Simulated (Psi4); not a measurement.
# AlCl3 (SMILES Cl[Al](Cl)Cl): a chain of runs

Wanted: a series of 17 runs (B3LYP-D3(BJ)/def2-TZVP, UB3LYP-D3(BJ)/def2-TZVP) of AlCl3 and its partners. 

The calculation is run with Psi4 1.11.

**1. The system as given**

AlCl3 has 4 atoms, charge 0, and is taken as a singlet. SMILES: `Cl[Al](Cl)Cl`. The shape is that of a PBE0-D4/def2-TZVP optimisation.

Bond lengths: Cl1–Al2 2.069 Å, Al2–Cl3 2.069 Å, Al2–Cl4 2.069 Å. Angles: Cl1–Al2–Cl3 120.0°, Cl1–Al2–Cl4 120.0°, Cl3–Al2–Cl4 120.0°.

**2. A single-point energy at B3LYP-D3(BJ)/def2-TZVP (density fitting) (run 1)**

The input, alcl3.in:

```
memory 1600 mb

molecule m {
  0 1
  Cl    -1.135050    -0.108440     1.726210
  Al     0.000010     0.000000    -0.000020
  Cl     1.741960    -1.104030    -0.163630
  Cl    -0.606920     1.212480    -1.562570
  units angstrom
  symmetry c1
}

set {
  basis def2-TZVP
}

energy('b3lyp-d3bj')
```

Command:

```console
$ psi4 -n 1 alcl3.in alcl3.out
```

alcl3.out (excerpt; [...] marks lines left out):

```text
[...]
  Running in c1 symmetry.
[...]
  Nuclear repulsion =  297.623989262121370
[...]
  Multiplicity = 1
[...]
  Nalpha       = 32
  Nbeta        = 32
[...]
    Number of basis functions: 148
[...]
   @DF-RKS iter   1: -1623.26406833256056   -1.47773e-01   4.05010e-03 DIIS/ADIIS
[...]
   @DF-RKS iter   7: -1623.36746717014944   -4.15107e-08   7.18261e-08 DIIS
[...]
    Orbital Energies [Eh]
    ---------------------
    Doubly Occupied:
       1A   -101.531769     2A   -101.531765     3A   -101.531764
       4A    -56.111705     5A     -9.465796     6A     -9.465787
       7A     -9.465782     8A     -7.223754     9A     -7.223737
      10A     -7.223722    11A     -7.220678    12A     -7.220676
      13A     -7.220669    14A     -7.219879    15A     -7.219871
      16A     -7.219871    17A     -4.215832    18A     -2.772306
      19A     -2.766923    20A     -2.766921    21A     -0.846177
      22A     -0.829757    23A     -0.829754    24A     -0.469112
      25A     -0.406227    26A     -0.406224    27A     -0.373268
      28A     -0.356436    29A     -0.356432    30A     -0.350754
      31A     -0.350753    32A     -0.333463
[...]
  @DF-RKS Final Energy: -1623.36746717014944
   => Energetics <=
    Nuclear Repulsion Energy =            297.6239892621213698
    One-Electron Energy =               -2837.5767841023648543
    Two-Electron Energy =                1000.0478356342307507
    DFT Exchange-Correlation Energy =     -83.4533271384750890
    Empirical Dispersion Energy =          -0.0091808256617190
    VV10 Nonlocal Energy =                  0.0000000000000000
    Total Energy =                      -1623.3674671701494390
[...]
 Multipole Moments:
 ------------------------------------------------------------------------------------
     Multipole            Electronic (a.u.)      Nuclear  (a.u.)        Total (a.u.)
 ------------------------------------------------------------------------------------
 L = 1.  Multiply by 2.5417464519 to convert [e a0] to [Debye]
 Dipole X            :         -0.0000120           -0.0000023           -0.0000143
 Dipole Y            :          0.0000140            0.0000006            0.0000146
 Dipole Z            :         -0.0000327            0.0000041           -0.0000286
 Magnitude           :                                                    0.0000352
[...]
```

Wall time 5.1 s (1 thread of Intel Xeon 6975P-C (Granite Rapids), shared host); peak memory 0.56 GiB.

**3. The distorted shape: the energy at B3LYP-D3(BJ)/def2-TZVP (density fitting) (run 2)**

The input, input.dat:

```
memory 1.6 GB

molecule {
  0 1
  Cl    -0.873756    -0.274046     1.701668
  Al     0.261304    -0.165606    -0.024562
  Cl     1.741960    -1.104030    -0.163630
  Cl    -0.345626     1.046874    -1.587112
  units angstrom
  symmetry c1
}

set basis def2-TZVP
set reference rks

energy_value = energy("b3lyp-d3bj2b")
```

Command:

```console
$ psi4 -n 1 input.dat output.dat
```

output.dat (excerpt; [...] marks lines left out):

```text
[...]
  Running in c1 symmetry.
[...]
  Nuclear repulsion =  314.419763012919418
[...]
  Multiplicity = 1
[...]
  Nalpha       = 32
  Nbeta        = 32
[...]
    Number of basis functions: 148
[...]
   @DF-RKS iter   1: -1623.18613921294195    1.52141e-01   4.38549e-03 ADIIS/DIIS
[...]
   @DF-RKS iter   8: -1623.31410281079616   -1.02791e-08   1.00854e-07 DIIS
[...]
    Orbital Energies [Eh]
    ---------------------
    Doubly Occupied:
       1A   -101.540116     2A   -101.518399     3A   -101.518395
       4A    -56.077037     5A     -9.482945     6A     -9.452793
       7A     -9.452785     8A     -7.239403     9A     -7.237519
      10A     -7.236478    11A     -7.210528    12A     -7.210522
      13A     -7.207750    14A     -7.207748    15A     -7.206954
      16A     -7.206947    17A     -4.192825    18A     -2.747343
      19A     -2.746587    20A     -2.742260    21A     -0.885880
      22A     -0.826444    23A     -0.818345    24A     -0.478420
      25A     -0.415112    26A     -0.411087    27A     -0.403519
      28A     -0.369762    29A     -0.350363    30A     -0.347636
      31A     -0.340326    32A     -0.326183
[...]
  @DF-RKS Final Energy: -1623.31410281079616
   => Energetics <=
    Nuclear Repulsion Energy =            314.4197630129194181
    One-Electron Energy =               -2871.2328785002073346
    Two-Electron Energy =                1017.0597327517260737
    DFT Exchange-Correlation Energy =     -83.5509876714126136
    Empirical Dispersion Energy =          -0.0097324038213679
    VV10 Nonlocal Energy =                  0.0000000000000000
    Total Energy =                      -1623.3141028107959301
[...]
 Multipole Moments:
 ------------------------------------------------------------------------------------
     Multipole            Electronic (a.u.)      Nuclear  (a.u.)        Total (a.u.)
 ------------------------------------------------------------------------------------
 L = 1.  Multiply by 2.5417464519 to convert [e a0] to [Debye]
 Dipole X            :          0.4562044           -0.0153188            0.4408855
 Dipole Y            :         -0.2891278            0.0097081           -0.2794197
 Dipole Z            :         -0.0428912            0.0014427           -0.0414485
 Magnitude           :                                                    0.5236157
[...]
```

Run time: 5.4 s. Hardware: 1 thread of Intel Xeon 6975P-C (Granite Rapids), shared host; peak memory 0.56 GiB.

Runs 3 to 6 aren't shown in full; the table further down has their settings and results.

**4. The distorted shape: a single-point energy at UB3LYP-D3(BJ)/def2-TZVP (density fitting) (run 7)**

The input, alcl3.xyz:

```xyz
4
AlCl3
Cl    -2.005992     0.443554     1.808012
Al    -0.870932     0.551994     0.081782
Cl     1.741960    -1.104030    -0.163630
Cl    -1.477862     1.764474    -1.480768
```

The input, calc.py:

```python
import psi4

psi4.set_memory(1600000000)
psi4.set_num_threads(1)
psi4.set_output_file('run.log', False)

with open('alcl3.xyz') as f:
    atoms = ''.join(f.readlines()[2:])
mol = psi4.geometry('0 1\n' + atoms + 'symmetry c1')

psi4.set_options(dict(basis='def2-TZVP', reference='uks', guess_mix=True))

psi4.set_options({'reference': 'uhf', 'stability_analysis': 'follow', 'max_attempts': 5})
psi4.energy("scf")
psi4.set_options({'reference': 'uks', 'stability_analysis': 'none', 'guess': 'read', 'guess_mix': False})

e = psi4.energy("B3LYP-D3BJ")
print(f'B3LYP-D3BJ energy: {e:.10f} Eh')
```

Command:

```console
$ python calc.py
```

run.log (excerpt; [...] marks lines left out):

```text
[...]
  Running in c1 symmetry.
[...]
  Nuclear repulsion =  261.259768219757746
[...]
  Multiplicity = 1
[...]
  Nalpha       = 32
  Nbeta        = 32
[...]
    Number of basis functions: 148
[...]
   @DF-UHF iter   1: -1620.48834935817331   -7.14059e-01   2.77408e-03 ADIIS/DIIS
[...]
   @DF-UKS iter   9: -1623.26875767150614   -5.99963e-07   5.53076e-07 DIIS
[...]
   @S^2 Observed:                5.422435834E-10
[...]
    Orbital Energies [Eh]
    ---------------------
    Alpha Occupied:
       1A   -101.567284     2A   -101.567282     3A   -101.481968
       4A    -56.173552     5A     -9.500586     6A     -9.500582
       7A     -9.410835     8A     -7.258983     9A     -7.258977
      10A     -7.255245    11A     -7.255244    12A     -7.254555
      13A     -7.254551    14A     -7.171620    15A     -7.164602
      16A     -7.164407    17A     -4.272250    18A     -2.828392
      19A     -2.824285    20A     -2.822754    21A     -0.872694
      22A     -0.861455    23A     -0.746309    24A     -0.489127
      25A     -0.433849    26A     -0.396102    27A     -0.396010
      28A     -0.380175    29A     -0.371627    30A     -0.310095
      31A     -0.280664    32A     -0.279599
[...]
  @DF-UKS Final Energy: -1623.26875767150614
   => Energetics <=
    Nuclear Repulsion Energy =            261.2597682197577456
    One-Electron Energy =               -2764.1726528628787491
    Two-Electron Energy =                 962.9913359539980320
    DFT Exchange-Correlation Energy =     -83.3386008551772335
    Empirical Dispersion Energy =          -0.0086081272060717
    VV10 Nonlocal Energy =                  0.0000000000000000
    Total Energy =                      -1623.2687576715061368
[...]
 Multipole Moments:
 ------------------------------------------------------------------------------------
     Multipole            Electronic (a.u.)      Nuclear  (a.u.)        Total (a.u.)
 ------------------------------------------------------------------------------------
 L = 1.  Multiply by 2.5417464519 to convert [e a0] to [Debye]
 Dipole X            :         -1.5047088            0.0510504           -1.4536584
 Dipole Y            :          0.9536716           -0.0323561            0.9213155
 Dipole Z            :          0.1413058           -0.0047910            0.1365149
 Magnitude           :                                                    1.7264360
[...]
```

Standard output:

```text
B3LYP-D3BJ energy: -1623.2687576715 Eh
```

Run time: 15 s. Hardware: 1 thread of Intel Xeon 6975P-C (Granite Rapids), shared host; peak memory 0.54 GiB.

Runs 8 to 16 aren't shown in full; the table further down has their settings and results.

(Part 1 of 2 ends here.)
